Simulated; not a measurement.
Task: an atomisation energy of C2H7NSi, SMILES CN=C[SiH3], with the program's Python interface. Give the script and its output. Use (for the species named): r2SCAN, 6-31G basis, multiplicity 1, D3BJ dispersion.

```xyz
11

C    -0.7621    1.4454   -0.0464
N    -1.4479    0.1770   -0.0330
C    -0.7575   -0.8874   -0.0044
Si    1.2095   -1.0800    0.0418
H    -0.1864    1.6143   -0.9671
H    -1.5901    2.2743   -0.0941
H    -0.1918    1.6739    0.8486
H    -1.2182   -1.8367    0.0209
H     1.7372   -0.4037    1.2742
H     1.7722   -0.5054   -1.1437
H     1.5003   -2.5288    0.1238
```

The script, `run_tae.py`:
```python
"""Atomisation energy of C2H7NSi at the given geometry."""

from collections import Counter

import dft as az


def single_point(molecule, charge=0, unpaired=0):
    calc = (
        molecule.calculation()
        .basis(gaussian="6-31G")
        .functional("r2scan", dispersion="d3bj")
    )
    if charge:
        calc = calc.charge(charge)
    if unpaired:
        calc = calc.spin("collinear", total=unpaired)
    report = calc.run(threads=1, backend="cpu").report
    if report["published_state_doubts"]:
        print("  doubts:", report["published_state_doubts"])
    return report["free_energy_ev"]


def main() -> None:
    geometry_ang = [
        ("C", (-0.7621, 1.4454, -0.0464)),
        ("N", (-1.4479, 0.177, -0.033)),
        ("C", (-0.7575, -0.8874, -0.0044)),
        ("Si", (1.2095, -1.08, 0.0418)),
        ("H", (-0.1864, 1.6143, -0.9671)),
        ("H", (-1.5901, 2.2743, -0.0941)),
        ("H", (-0.1918, 1.6739, 0.8486)),
        ("H", (-1.2182, -1.8367, 0.0209)),
        ("H", (1.7372, -0.4037, 1.2742)),
        ("H", (1.7722, -0.5054, -1.1437)),
        ("H", (1.5003, -2.5288, 0.1238)),
    ]
    molecule = az.Crystal.molecule()
    for symbol, xyz in geometry_ang:
        molecule = molecule.atom(symbol, xyz)

    # Hund ground states
    unpaired = {"C": 2, "N": 3, "Si": 2, "H": 1}
    counts = Counter(site.symbol for site in molecule.cartesian_sites)
    atom_energy = {s: single_point(az.Crystal.molecule().atom(s, (0, 0, 0)), 0, unpaired[s]) for s in counts}
    whole = single_point(molecule, 0, 0)
    for s, e in atom_energy.items():
        print(f"{s:2s} x{counts[s]}  {e:14.5f} eV")
    print(f"C2H7NSi: {whole:.5f} eV")
    split = sum(counts[s] * e for s, e in atom_energy.items()) - whole
    print(f"atomisation energy (no zero-point term): {split:.3f} eV, {split / sum(counts.values()):.3f} eV an atom")


if __name__ == "__main__":
    main()
```

`python run_tae.py` gives:
```text
DeckWarning: the engine holds no damping parameters fitted to this dispersion correction and functional, so the run takes those fitted to r2scan beside the three-body term, which d3bj leaves out (hamiltonian.dispersion, under Limitations)
C  x2     -1029.05633 eV
N  x1     -1484.67349 eV
Si x1     -7872.75092 eV
H  x7       -13.55744 eV
C2H7NSi: -11548.77279 eV
atomisation energy (no zero-point term): 38.334 eV, 3.485 eV an atom
```
(Warnings from the package without file and line.)

38.334 eV from the electronic energies, without the zero-point term.

These settings explore the input space; basis and method may be short of convergence. The geometry is a force-field or estimated start, not a minimum of this method, and the basis set is short of its limit. All parts are taken at fixed geometry, without zero-point energy. A dispersion term here runs with damping parameters fitted for another variant or functional. The whole script took 4.6 s on 1 thread of Arm Neoverse V2, on a shared host, peak memory 0.18 GiB.
